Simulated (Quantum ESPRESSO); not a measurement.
**FeNi (Tetrataenite) under changes of volume**

One of the cells (11.491 Å³/atom); the others are scaled copies at fixed shape and fractional positions:

```
Ni Fe
1.0
     2.53300    0.00000    0.00000
     0.00000    2.53300    0.00000
     0.00000    0.00000    3.58200
Ni Fe
1 1
Direct
  0.50000 0.50000 0.50000
  0.00000 0.00000 0.00000
```

```yaml
Program: Quantum ESPRESSO 7.5
Functional: PBEsol
Potentials_or_basis: GBRV 1.5 PBEsol
Cutoff: 762 eV
Density_cutoff: 6095 eV
k_mesh: 10 × 10 × 8
Occupations: fermi-dirac, width 0.05 eV
Spin: collinear spin, ferromagnetic start
Starting_moments: "[1.0, 3.0] μB"
```

| volume (Å³/atom) | energy over the lowest point (meV/atom) | pressure (GPa) | moment (μB per cell) |
| --- | --- | --- | --- |
| 10.802 | 0.00 | 0.4 | 3.28 |
| 11.032 | 2.61 | -4.1 | 3.30 |
| 11.261 | 11.23 | -7.9 | 3.32 |
| 11.491 | 25.04 | -11.3 | 3.35 |
| 11.721 | 43.30 | -14.2 | 3.39 |
| 11.951 | ? | ? | ? |
| 12.181 | 91.13 | -19.2 | 3.45 |

Task: What does the run at 11.951 Å³/atom give?

Result: Energy over the lowest point 65.47 meV/atom; pressure -16.8 GPa; moment 3.42 μB per cell.

Worked out: A Birch-Murnaghan fit of order 3 (a polynomial in V^(-2/3)) to the other rows has its minimum at 10.82 Å³/atom with B0 = V·E''(V) = 222 GPa and B' = 5.6 at fixed shape and positions, which overstates the stiffness. It gives 65.54 meV/atom at 11.951 Å³/atom, against the run's 65.47, and -dE/dV = -16.7 GPa, against -16.8. A parabola through the other rows of the moment, of slope 0.151 μB per Å³/atom there, gives 3.42 μB, against the run's 3.42.

Energies are extrapolated to zero smearing.

Timing: 7 timed runs behind this (PBEsol single point; inputs of 2 atoms) took 28 to 34 s of wall time each (median 32 s), on 2 MPI ranks of AMD EPYC 9R45 (Zen 5). Launch command: `OMP_NUM_THREADS=1 mpirun -n 2 pw.x -nk 2 -in pw.in > pw.out`. The hosts were shared with other jobs.
